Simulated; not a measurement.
# Sc2GaAs3: a trial structure relaxed, part 2 of 4

Where does this trial cell of Sc2GaAs3 go when cell and atoms are let free?

DFT PBE, scalar-relativistic, plane waves, PAW. The steps go on from the part before.

**3. Rough relaxation on the coarse mesh**

input.yaml

```yaml
crystal:
  lattice:
    - [4.33364866, 0.0, 0.0]
    - [-2.16682433, 3.75304983, 0.0]
    - [0.0, 0.0, 8.35643013]
  atoms:
    - { symbol: Sc, position: [0.66666667, 0.33333333, 0.5] }
    - { symbol: Sc, position: [0.33333333, 0.66666667, 0.5] }
    - { symbol: Ga, position: [0.0, 0.0, 0.0] }
    - { symbol: As, position: [0.33333333, 0.66666667, 0.13876237] }
    - { symbol: As, position: [0.33333333, 0.66666667, 0.86123763] }
    - { symbol: As, position: [0.66666667, 0.33333333, 0.0] }
basis:
  ecutwfc: 420
kpoints:
  mp_grid: { grid: [6, 6, 2] }
hamiltonian:
  xc: pbe
scf:
  occupations: { method: gaussian, width: 0.1 }
  lower_state_search: "off"
output:
  forces: true
  stress: true
  eigenvalues: true
relax:
  adjacent_minimum: "off"
  f_tol: 0.04
  max_steps: 70
  cell: { stress_tol: 0.4 }
```

Launch:

```
$ dft run input.yaml --threads 1 --pin off --max-ram 2560MiB --backend cpu --events-out ev --progress --plain --runs-dir out
```

The log of the run:

```text
Warning: RAYON_NUM_THREADS=1 ignored (pool sized by the plan → 1); use --threads N
Engine: dft, x86_64-unknown-linux-gnu
Pseudopotentials: kind: paw
Pseudopotential: Sc, paw, valence charge 11, recommended cutoff 420 eV (normal), Sc.paw
Pseudopotential: Ga, paw, valence charge 13, recommended cutoff 420 eV (normal), Ga.paw
Pseudopotential: As, paw, valence charge 15, recommended cutoff 420 eV (normal), As.paw
Functional definition: PBE
  parameter kappa = 0.804
  parameter beta = 0.06672455060314922
  exchange = pbe_x(kappa = kappa, mu = beta*pi^2/3)
  correlation = pbe_c(beta = beta)
Crystal: 6 atoms, lattice volume = 135.912 Å³
Basis set: ecut = 420 eV, 2685 PW (Γ), exchange–correlation on 60×60×120 points (8 copies of the dense FFT grid, shifted against one another)
Bands: 48, of which v1, the nominal top of the filled ones, is band 40 counted from 1 (39 counted from 0)
Symmetry: 12 space group operations
Space group: P-6m2 (ITA 187), of the structure as read, at distance tolerance 5.1e-5 Å
k-points: 14 of 72 (time reversal used)
Non-local potential: Sc, projectors of the file, l = 0: 3, l = 1: 2, l = 2: 3, l = 3: 1
Non-local potential: Ga, projectors of the file, l = 0: 2, l = 1: 2, l = 2: 3, l = 3: 1
Non-local potential: As, projectors of the file, l = 0: 2, l = 1: 2, l = 2: 3, l = 3: 1
PAW form: soft (Blöchl's): semilocal exchange-correlation on the pseudo side does not see the compensation charge
PAW one-centre angular grid: Sc, 590 points (default); XC on 64 Gauss nodes
PAW one-centre angular grid: Ga, 590 points (default); XC on 64 Gauss nodes
PAW one-centre angular grid: As, 590 points (default); XC on 64 Gauss nodes
Initial density: superposition of atomic densities (neutral atoms: chi_scale 0, normalization atom), corrected by the library's trained network
Initial wavefunctions: pseudopotential atomic-orbital guess
Functional: x = pbe(κ = 0.804, μ = 0.2195149727645171), c = pbe(β = 0.06672455060314922)
SCF iter   1: F=—  HF=-22616.426783 eV  |F-HF|=—  |Δ(HF+E_count)|=         —  Δρ=1.74e-2  dr2=2.83e0  ethr=1.77e-3  ⟨swp⟩=5.9  Hψ=2445  notcnv=0
preconditioner: auto → LDOS  [insulator: Δε(μ)=0.102 eV  Ē_g=9.605 eV  σ=0.100 eV  W_gap=0.52  n_scr=36 (ndim 8)  ℏωp=18.6 eV  f_vac=0.017  D(μ)=4.15/eV (n_scr^D=36)  ε∞_Penn≈4.7  β→1.0]
SCF iter   2: F=—  HF=-22616.291375 eV  |F-HF|=—  |Δ(HF+E_count)|=   1.35e-1  Δρ=1.51e-2  dr2=9.76e-1  ethr=1.77e-3  ⟨swp⟩=2.5  Hψ=915  notcnv=0  defer=24
SCF iter   3: F=—  HF=-22616.217410 eV  |F-HF|=—  |Δ(HF+E_count)|=   7.40e-2  Δρ=1.76e-3  dr2=1.62e-2  ethr=1.22e-3  ⟨swp⟩=2.0  Hψ=750  notcnv=0  defer=24
SCF iter   4: F=—  HF=-22616.217162 eV  |F-HF|=—  |Δ(HF+E_count)|=   2.48e-4  Δρ=6.84e-4  dr2=1.06e-3  ethr=2.03e-5  ⟨swp⟩=2.2  Hψ=870  notcnv=0  defer=19
SCF iter   5: F=—  HF=-22616.217300 eV  |F-HF|=—  |Δ(HF+E_count)|=   1.38e-4  Δρ=2.95e-4  dr2=1.45e-4  ethr=1.33e-6  ⟨swp⟩=2.1  Hψ=949  notcnv=0  defer=19
SCF iter   6: F=—  HF=-22616.217318 eV  |F-HF|=—  |Δ(HF+E_count)|=   1.73e-5  Δρ=1.76e-4  dr2=7.77e-5  ethr=1.81e-7  ⟨swp⟩=2.1  Hψ=1086  notcnv=0  defer=19
SCF iter   7: F=—  HF=-22616.217279 eV  |F-HF|=—  |Δ(HF+E_count)|=   3.83e-5  Δρ=7.94e-5  dr2=1.30e-5  ethr=9.71e-8  ⟨swp⟩=2.0  Hψ=741  notcnv=0  defer=19
SCF iter   8: F=—  HF=-22616.217283 eV  |F-HF|=—  |Δ(HF+E_count)|=   3.61e-6  Δρ=2.86e-5  dr2=1.58e-6  ethr=1.62e-8  ⟨swp⟩=2.8  Hψ=1175  notcnv=0  defer=19
SCF iter   9: F=—  HF=-22616.217283 eV  |F-HF|=—  |Δ(HF+E_count)|=   3.41e-7  Δρ=1.19e-5  dr2=2.82e-7  ethr=1.98e-9  ⟨swp⟩=2.0  Hψ=867  notcnv=0  defer=19
SCF iter  10: F=-22616.217283 eV  HF=-22616.217283 eV  |F-HF|=1.85e-8  |Δ(HF+E_count)|=   1.64e-8  Δρ=4.43e-6  dr2=3.58e-8  ethr=1.25e-10  ⟨swp⟩=9.5  Hψ=2613  notcnv=0
SCF 1 converged in 10 iterations: F = -22616.217283 eV  dr2 = 3.58e-8
relax step   1: F+E_penalty+E_count = -22616.21728327 eV  Δ(F+E_penalty+E_count) = +0.000e0 eV  max|allowed force component| = 4.493e0 eV/Å  Δτ_max = 0.0000 Å  P = +12.894 GPa  Ω = 135.912 Å³  (10 SCF iters, dr2 threshold 1.00e-7 eV, accepted)
Crystal: 6 atoms, lattice volume = 143.267 Å³
Basis set: ecut = 420 eV, 2853 PW (Γ), exchange–correlation on 60×60×120 points (8 copies of the dense FFT grid, shifted against one another)
Initial density: handed on by an earlier stage of this run
Initial wavefunctions: those handed on with the density
SCF iter   1: F=—  HF=-22618.749988 eV  |F-HF|=—  |Δ(HF+E_count)|=         —  Δρ=2.52e-2  dr2=5.74e0  ethr=3.10e-3  ⟨swp⟩=10.0  Hψ=3371  notcnv=0
preconditioner: auto → LDOS  [metal: Δε(μ)=0.046 eV  Ē_g=9.397 eV  σ=0.100 eV  W_gap=0.25  n_scr=36 (ndim 8)  ℏωp=18.1 eV  f_vac=0.014  D(μ)=3.78/eV (n_scr^D=22)  β→1.0]
SCF iter   2: F=—  HF=-22618.488302 eV  |F-HF|=—  |Δ(HF+E_count)|=   2.62e-1  Δρ=1.72e-2  dr2=2.33e0  ethr=3.10e-3  ⟨swp⟩=3.1  Hψ=964  notcnv=0  defer=23
SCF iter   3: F=—  HF=-22618.350519 eV  |F-HF|=—  |Δ(HF+E_count)|=   1.38e-1  Δρ=6.00e-3  dr2=1.65e-1  ethr=2.91e-3  ⟨swp⟩=2.3  Hψ=873  notcnv=0  defer=16
SCF iter   4: F=—  HF=-22618.340224 eV  |F-HF|=—  |Δ(HF+E_count)|=   1.03e-2  Δρ=2.93e-3  dr2=1.39e-2  ethr=2.07e-4  ⟨swp⟩=2.4  Hψ=1044  notcnv=0  defer=13
SCF iter   5: F=—  HF=-22618.333054 eV  |F-HF|=—  |Δ(HF+E_count)|=   7.17e-3  Δρ=1.47e-3  dr2=4.00e-3  ethr=1.74e-5  ⟨swp⟩=3.0  Hψ=1150  notcnv=0  defer=13
SCF iter   6: F=—  HF=-22618.333376 eV  |F-HF|=—  |Δ(HF+E_count)|=   3.22e-4  Δρ=9.37e-4  dr2=2.24e-3  ethr=5.00e-6  ⟨swp⟩=1.8  Hψ=680  notcnv=0  defer=13
SCF iter   7: F=—  HF=-22618.333388 eV  |F-HF|=—  |Δ(HF+E_count)|=   1.16e-5  Δρ=4.21e-4  dr2=4.31e-4  ethr=2.80e-6  ⟨swp⟩=2.0  Hψ=710  notcnv=0  defer=13
SCF iter   8: F=—  HF=-22618.333363 eV  |F-HF|=—  |Δ(HF+E_count)|=   2.46e-5  Δρ=2.06e-4  dr2=1.09e-4  ethr=5.39e-7  ⟨swp⟩=2.0  Hψ=941  notcnv=0  defer=15
SCF iter   9: F=—  HF=-22618.333352 eV  |F-HF|=—  |Δ(HF+E_count)|=   1.16e-5  Δρ=5.28e-5  dr2=7.11e-6  ethr=1.36e-7  ⟨swp⟩=2.0  Hψ=1162  notcnv=0  defer=15
SCF iter  10: F=—  HF=-22618.333351 eV  |F-HF|=—  |Δ(HF+E_count)|=   9.56e-7  Δρ=2.67e-5  dr2=1.17e-6  ethr=8.89e-9  ⟨swp⟩=2.0  Hψ=1206  notcnv=0  defer=15
SCF iter  11: F=-22618.333351 eV  HF=-22618.333351 eV  |F-HF|=2.14e-8  |Δ(HF+E_count)|=   6.64e-7  Δρ=9.08e-6  dr2=1.46e-7  ethr=7.50e-10  ⟨swp⟩=10.7  Hψ=3032  notcnv=0
SCF 2 converged in 11 iterations: F = -22618.333351 eV  dr2 = 1.46e-7
relax step   2: F+E_penalty+E_count = -22618.33335147 eV  Δ(F+E_penalty+E_count) = -2.116e0 eV  max|allowed force component| = 1.962e0 eV/Å  Δτ_max = 0.1701 Å  P = +4.291 GPa  Ω = 143.267 Å³  energy of the carried Pulay correction = -1.413e-3 eV  (11 SCF iters, dr2 threshold 6.00e-7 eV, accepted)
Crystal: 6 atoms, lattice volume = 142.771 Å³
Basis set: ecut = 420 eV, 2779 PW (Γ), exchange–correlation on 60×60×120 points (8 copies of the dense FFT grid, shifted against one another)
iter 1 solved again at ethr=5.27e-4 eV; its pass at ethr=3.10e-3 eV (dr2=4.21e-1 eV) is discarded
SCF iter   1: F=—  HF=-22619.058112 eV  |F-HF|=—  |Δ(HF+E_count)|=         —  Δρ=1.16e-2  dr2=4.23e-1  ethr=5.27e-4  ⟨swp⟩=1.2  Hψ=4127  notcnv=0
preconditioner: auto → Resta (q_TF=auto, 2.477 Å⁻¹)  ε∞=5.1  [insulator: Δε(μ)=0.117 eV  Ē_g=8.990 eV  σ=0.100 eV  W_gap=0.56  n_scr=34 (ndim 8)  ℏωp=18.1 eV  f_vac=0.009  D(μ)=3.18/eV (n_scr^D=22)  ε∞_Penn≈5.1]
SCF iter   2: F=—  HF=-22618.999418 eV  |F-HF|=—  |Δ(HF+E_count)|=   5.87e-2  Δρ=5.16e-3  dr2=8.19e-2  ethr=5.27e-4  ⟨swp⟩=2.3  Hψ=824  notcnv=0
preconditioner: auto → Kerker (q_TF=auto, 2.477 Å⁻¹)  [metal: Δε(μ)=0.079 eV  Ē_g=8.917 eV  σ=0.100 eV  W_gap=0.38  n_scr=34 (ndim 8)  ℏωp=18.1 eV  f_vac=0.008  D(μ)=3.64/eV (n_scr^D=22)]
SCF iter   3: F=—  HF=-22618.986376 eV  |F-HF|=—  |Δ(HF+E_count)|=   1.30e-2  Δρ=1.27e-3  dr2=3.42e-3  ethr=1.02e-4  ⟨swp⟩=2.0  Hψ=834  notcnv=0
SCF iter   4: F=—  HF=-22618.986402 eV  |F-HF|=—  |Δ(HF+E_count)|=   2.67e-5  Δρ=6.87e-4  dr2=8.18e-4  ethr=4.28e-6  ⟨swp⟩=2.7  Hψ=1293  notcnv=0
SCF iter   5: F=—  HF=-22618.985965 eV  |F-HF|=—  |Δ(HF+E_count)|=   4.38e-4  Δρ=2.90e-4  dr2=2.23e-4  ethr=1.02e-6  ⟨swp⟩=3.0  Hψ=1244  notcnv=0
SCF iter   6: F=—  HF=-22618.985919 eV  |F-HF|=—  |Δ(HF+E_count)|=   4.59e-5  Δρ=1.18e-4  dr2=4.55e-5  ethr=2.79e-7  ⟨swp⟩=2.0  Hψ=928  notcnv=0
SCF iter   7: F=—  HF=-22618.985916 eV  |F-HF|=—  |Δ(HF+E_count)|=   2.66e-6  Δρ=4.82e-5  dr2=7.67e-6  ethr=5.69e-8  ⟨swp⟩=2.0  Hψ=1200  notcnv=0
SCF iter   8: F=—  HF=-22618.985915 eV  |F-HF|=—  |Δ(HF+E_count)|=   1.34e-6  Δρ=2.79e-5  dr2=2.94e-6  ethr=9.59e-9  ⟨swp⟩=2.0  Hψ=1201  notcnv=0
SCF iter   9: F=-22618.985915 eV  HF=-22618.985915 eV  |F-HF|=6.37e-8  |Δ(HF+E_count)|=   1.21e-8  Δρ=8.12e-6  dr2=1.86e-7  ethr=7.50e-10  ⟨swp⟩=6.6  Hψ=3354  notcnv=0
SCF 3 converged in 9 iterations: F = -22618.985915 eV  dr2 = 1.86e-7
relax step   3: F+E_penalty+E_count = -22618.98591470 eV  Δ(F+E_penalty+E_count) = -6.526e-1 eV  max|allowed force component| = 2.530e-1 eV/Å  Δτ_max = 0.1240 Å  P = +3.869 GPa  Ω = 142.771 Å³  energy of the carried Pulay correction = -1.320e-3 eV  (9 SCF iters, dr2 threshold 6.00e-7 eV, accepted)
[... from here on, the SCF cycles and remarks between the steps are left out ...]
relax step   4: F+E_penalty+E_count = -22619.17858402 eV  Δ(F+E_penalty+E_count) = -1.927e-1 eV  max|allowed force component| = 1.885e-1 eV/Å  Δτ_max = 0.0132 Å  P = +1.062 GPa  Ω = 151.642 Å³  energy of the carried Pulay correction = -2.935e-3 eV  (9 SCF iters, dr2 threshold 6.00e-7 eV, accepted)
relax step   5: F+E_penalty+E_count = -22619.24361283 eV  Δ(F+E_penalty+E_count) = -6.503e-2 eV  max|allowed force component| = 3.724e-1 eV/Å  Δτ_max = 0.0291 Å  P = -0.647 GPa  Ω = 158.476 Å³  energy of the carried Pulay correction = -4.113e-3 eV  (9 SCF iters, dr2 threshold 6.00e-7 eV, accepted)
relax step   6: F+E_penalty+E_count = -22619.26696119 eV  Δ(F+E_penalty+E_count) = -2.335e-2 eV  max|allowed force component| = 1.365e-1 eV/Å  Δτ_max = 0.0269 Å  P = -0.371 GPa  Ω = 158.019 Å³  energy of the carried Pulay correction = -4.036e-3 eV  (7 SCF iters, dr2 threshold 6.00e-7 eV, accepted)
relax step   7: F+E_penalty+E_count = -22619.27023805 eV  Δ(F+E_penalty+E_count) = -3.277e-3 eV  max|allowed force component| = 8.079e-2 eV/Å  Δτ_max = 0.0161 Å  P = +0.122 GPa  Ω = 156.932 Å³  energy of the carried Pulay correction = -3.851e-3 eV  (7 SCF iters, dr2 threshold 6.00e-7 eV, accepted)
relax step   8: F+E_penalty+E_count = -22619.27108173 eV  Δ(F+E_penalty+E_count) = -8.437e-4 eV  max|allowed force component| = 7.553e-3 eV/Å  Δτ_max = 0.0059 Å  P = +0.015 GPa  Ω = 157.074 Å³  energy of the carried Pulay correction = -3.875e-3 eV  (6 SCF iters, dr2 threshold 4.08e-7 eV, accepted)
relax step   9: F+E_penalty+E_count = -22619.30097779 eV  Δ(F+E_penalty+E_count) = -2.990e-2 eV  max|allowed force component| = 9.650e-3 eV/Å  Δτ_max = 0.0000 Å  P = +0.376 GPa  Ω = 157.074 Å³  stress off target by 5.45e-1 GPa  SCF on the basis re-selected at this cell (its energy is not comparable with the rows above)  (7 SCF iters)
relax step  10: F+E_penalty+E_count = -22619.30435894 eV  Δ(F+E_penalty+E_count) = -3.381e-3 eV  max|allowed force component| = 2.044e-2 eV/Å  Δτ_max = 0.0042 Å  P = +0.095 GPa  Ω = 158.508 Å³  energy of the carried Pulay correction = -2.118e-4 eV  (7 SCF iters, dr2 threshold 6.00e-7 eV, accepted)
iter 1 solved again at ethr=4.55e-8 eV; its pass at ethr=3.10e-3 eV (dr2=3.64e-5 eV) is discarded
SCF iter   1: F=—  HF=-22619.304389 eV  |F-HF|=—  |Δ(HF+E_count)|=         —  Δρ=7.60e-5  dr2=2.50e-7  ethr=4.55e-8  ⟨swp⟩=3.2  Hψ=3921  notcnv=0
preconditioner: auto → LDOS  [metal: Δε(μ)=0.060 eV  Ē_g=8.656 eV  σ=0.100 eV  W_gap=0.33  n_scr=34 (ndim 8)  ℏωp=17.2 eV  f_vac=0.021  D(μ)=3.92/eV (n_scr^D=22)  β→1.0]
SCF iter   2: F=—  HF=-22619.304573 eV  |F-HF|=—  |Δ(HF+E_count)|=   1.85e-4  Δρ=6.99e-6  dr2=7.19e-8  ethr=3.13e-10  ⟨swp⟩=2.0  Hψ=1227  notcnv=0
SCF iter   3: F=—  HF=-22619.304573 eV  |F-HF|=—  |Δ(HF+E_count)|=   2.00e-7  Δρ=5.24e-6  dr2=4.87e-8  ethr=8.99e-11  ⟨swp⟩=2.0  Hψ=1206  notcnv=0
SCF iter   4: F=—  HF=-22619.304573 eV  |F-HF|=—  |Δ(HF+E_count)|=   1.31e-7  Δρ=1.82e-6  dr2=3.89e-9  ethr=6.09e-11  ⟨swp⟩=2.0  Hψ=842  notcnv=0
SCF iter   5: F=-22619.304573 eV  HF=-22619.304573 eV  |F-HF|=4.62e-10  |Δ(HF+E_count)|=   1.42e-8  Δρ=5.74e-7  dr2=8.14e-10  ethr=4.80e-12  ⟨swp⟩=4.6  Hψ=2287  notcnv=0
SCF 11 converged in 5 iterations: F = -22619.304573 eV  dr2 = 8.14e-10
relax step  11: F+E_penalty+E_count = -22619.30457318 eV  Δ(F+E_penalty+E_count) = -2.142e-4 eV  max|allowed force component| = 2.051e-2 eV/Å  Δτ_max = 0.0000 Å  P = +0.093 GPa  Ω = 158.508 Å³  stress off target by 1.56e-1 GPa  SCF on the basis re-selected at this cell (its energy is not comparable with the rows above)  (5 SCF iters)
basis re-selected at this cell: Δ(F+E_penalty+E_count) = -2.142e-4 eV, ΔP = -0.001 GPa vs the last step (what re-selecting the basis moved, of the pressure what is left beyond the Pulay correction that the steps carried, after the strain that the cell walked since its last selection, with what the two solves' SCF thresholds leave and, on support functions, any second-order correction that the steps lacked; it is no measure of the basis error at this ecutwfc). This SCF's stress stands 1.56e-1 GPa from its target on what of the cell is left free (relax.cell.stress_tol is 4.00e-1 GPa) and its largest allowed force component is 2.05e-2 eV/Å (relax.f_tol is 4.00e-2 eV/Å): within both
SCF converged after 5 iterations
Free energy (F): -22619.304573 eV
Harris-Foulkes:  -22619.304573 eV  (|F-HF|=4.62e-10)
Internal energy: -22619.284984 eV  (E = F + TS)
E sigma→0 (E₀):  -22619.294778 eV
Entropy (-TS):   -0.019589 eV (-3.265 meV/atom)
Fermi energy:    7.765543 eV
--- Per-component energies (eV) ---
  E_band       = -1257.214651
  E_kinetic    = 940.819761
  E_local      = -10746.770768  (includes V_loc(G=0)·N_el)
  E_nonlocal   = -1419.730032
  E_hartree    = 5228.736057
  E_xc         = -512.247098
  E_vxc        = -549.327531  (∫ρ·V_xc dr)
  E_paw        = -9400.839765  (= ΣΔE_a)
  E_vpaw       = 60.321012  (= ΣTr[D̂ρ^β])
  E_aug_tail   = -0.000032  (compensation charges beyond the density's cutoff)
  E_ewald      = -6709.253106
  E_smearing   = -0.019589  (= −TS)
  E_closure    = -0.000000  (closes the sum)
  Σ components = -22619.304573   (vs F -22619.304573, Δ=0.00e0)
--- Forces (eV/Å), atoms counted from 1 ---
  atom   1  Sc    -0.00000000    -0.00000000    -0.00000000
  atom   2  Sc     0.00000000     0.00000000     0.00000000
  atom   3  Ga    -0.00000000     0.00000000     0.00000000
  atom   4  As    -0.00000000    -0.00000000     0.02051104
  atom   5  As     0.00000000    -0.00000000    -0.02051104
  atom   6  As     0.00000000     0.00000000     0.00000000
  max |Σ_I F_I| component: 1.07e-16 eV/Å
--- Stress (GPa, compression-positive) ---
        0.155783       0.000000       0.000000
        0.000000       0.155783      -0.000000
        0.000000      -0.000000      -0.031584
  P = ⅓ Tr σ = 0.0933 GPa (0.933 kbar)
--- Band table (eV; the first three rows and the last of 14) ---
  k-point 0: bands = ["-42.5281", "-41.5967", "-28.2975", "-28.2693", "-28.2693", "-28.2347", "-28.2347", "-28.2266", "-28.2203", "-28.2203", "-28.1749", "-28.1749", "-28.1686", "-28.1686", "-28.1670", "-28.1629", "-28.1629", "-21.3042", "-21.1441", "-21.1441", "-20.3577", "-20.2503", "-20.2503", "-7.0305", "-6.9747", "-6.9747", "-6.9583", "-6.9583", "-5.5684", "-1.7937", "-1.6960", "2.8480", "4.2593", "4.2593", "4.3691", "5.8627", "5.8627", "6.1031", "6.3902", "6.5902", "6.5902", "8.5313", "8.5313", "8.8689", "8.8689", "9.0088", "9.1217", "9.1217"]
  k-point 1: bands = ["-42.5281", "-41.5967", "-28.3026", "-28.2693", "-28.2693", "-28.2347", "-28.2347", "-28.2266", "-28.2202", "-28.2202", "-28.1751", "-28.1751", "-28.1686", "-28.1686", "-28.1629", "-28.1629", "-28.1617", "-21.3042", "-21.1441", "-21.1441", "-20.3578", "-20.2503", "-20.2503", "-7.0297", "-6.9747", "-6.9747", "-6.9583", "-6.9583", "-5.4978", "-2.2021", "-1.6063", "4.0210", "4.1719", "4.1719", "4.5429", "5.3019", "5.8539", "5.8539", "6.1275", "7.0954", "7.0954", "8.1929", "8.3986", "8.3986", "8.7189", "8.7189", "9.0417", "9.0417"]
  k-point 2: bands = ["-42.5272", "-41.5978", "-28.2975", "-28.2693", "-28.2690", "-28.2346", "-28.2346", "-28.2275", "-28.2204", "-28.2197", "-28.1750", "-28.1749", "-28.1686", "-28.1685", "-28.1669", "-28.1631", "-28.1630", "-21.3035", "-21.1486", "-21.1349", "-20.3585", "-20.2604", "-20.2453", "-7.0212", "-6.9761", "-6.9749", "-6.9625", "-6.9561", "-5.4361", "-1.9620", "-1.7372", "2.7511", "3.2531", "3.7660", "4.8602", "5.4428", "6.2147", "6.4769", "6.6653", "7.4002", "7.4739", "8.2648", "8.3814", "8.8434", "8.8842", "9.0295", "9.1984", "9.2173"]
  k-point 13: bands = ["-42.5240", "-41.6015", "-28.3026", "-28.2692", "-28.2679", "-28.2343", "-28.2342", "-28.2299", "-28.2209", "-28.2182", "-28.1752", "-28.1750", "-28.1686", "-28.1679", "-28.1636", "-28.1633", "-28.1614", "-21.3007", "-21.1722", "-21.0913", "-20.3614", "-20.3067", "-20.2204", "-6.9949", "-6.9796", "-6.9769", "-6.9660", "-6.9643", "-4.5820", "-3.0475", "-1.9277", "0.6842", "4.1202", "4.3874", "5.4464", "5.4982", "6.2955", "6.5121", "7.3471", "7.5149", "7.7452", "7.9710", "8.2534", "8.8878", "9.2118", "9.2747", "9.9014", "9.9747"]
--- Relaxed structure (9 steps of the walk, 9 accepted, 2 SCFs on fresh bases) ---
  F+E_penalty+E_count = -22619.30457318 eV   max|allowed force component| = 2.051e-2 eV/Å   (the final SCF, on the basis selected at the relaxed cell)
  cell:  # Å, volume = 158.5083 Å³
    - [4.982419367633413, -9.202925352506877e-33, -2.5671023635774237e-18]
    - [-2.4912096838167064, 4.314901744678134, 1.2835511817887122e-18]
    - [-4.950057843316568e-18, 8.347255985022064e-34, 7.372944162130917]
  atoms:
    - { symbol: Sc, position: [0.6666666666666667, 0.3333333333333332, 0.5] }
    - { symbol: Sc, position: [0.33333333333333326, 0.6666666666666664, 0.5] }
    - { symbol: Ga, position: [2.4671622746470687e-17, -4.831526130661953e-17, 8.303658136261158e-19] }
    - { symbol: As, position: [0.33333333333333326, 0.6666666666666664, 0.1639534786742163] }
    - { symbol: As, position: [0.33333333333333326, 0.6666666666666664, 0.8360465213257837] }
    - { symbol: As, position: [0.6666666666666667, 0.3333333333333332, 8.303658136261146e-19] }
```

Run time: 3.7 min. Hardware: 1 thread of Intel Xeon at 2.50GHz (Skylake/Cascade Lake), shared host; peak memory 0.47 GiB.

Step by step:

```csv
step,energy from step 1 (eV/cell),largest force component (eV/Å),pressure (GPa),volume (Å³)
1,0.0000,4.4929,12.89,135.91
2,-2.1161,1.9617,4.29,143.27
3,-2.7686,0.2530,3.87,142.77
4,-2.9613,0.1885,1.06,151.64
5,-3.0263,0.3724,-0.65,158.48
6,-3.0497,0.1365,-0.37,158.02
7,-3.0530,0.0808,0.12,156.93
8,-3.0538,0.0076,0.01,157.07
9,-3.0837,0.0097,0.38,157.07
10,-3.0871,0.0204,0.09,158.51
11,-3.0873,0.0205,0.09,158.51
```

Step 1 is the start. Steps 9, 11 each repeat the geometry before them on a plane-wave basis chosen anew, so the energy can jump there without any move.

|  | before | after | change |
| --- | --- | --- | --- |
| a (Å) | 4.334 | 4.982 | +15.0 % |
| b (Å) | 4.334 | 4.982 | +15.0 % |
| c (Å) | 8.356 | 7.373 | -11.8 % |
| volume (Å³/atom) | 22.65 | 26.42 | +16.6 % |
| shortest distance (Å) | 2.319 | 2.418 | +4.2 % |
| space group (0.01 Å) | P-6m2 | P-6m2 | same |

Forces and stress were held to the start's 12 operations: a distortion of lower symmetry was not tested.

(Part 2 of 4 ends here.)
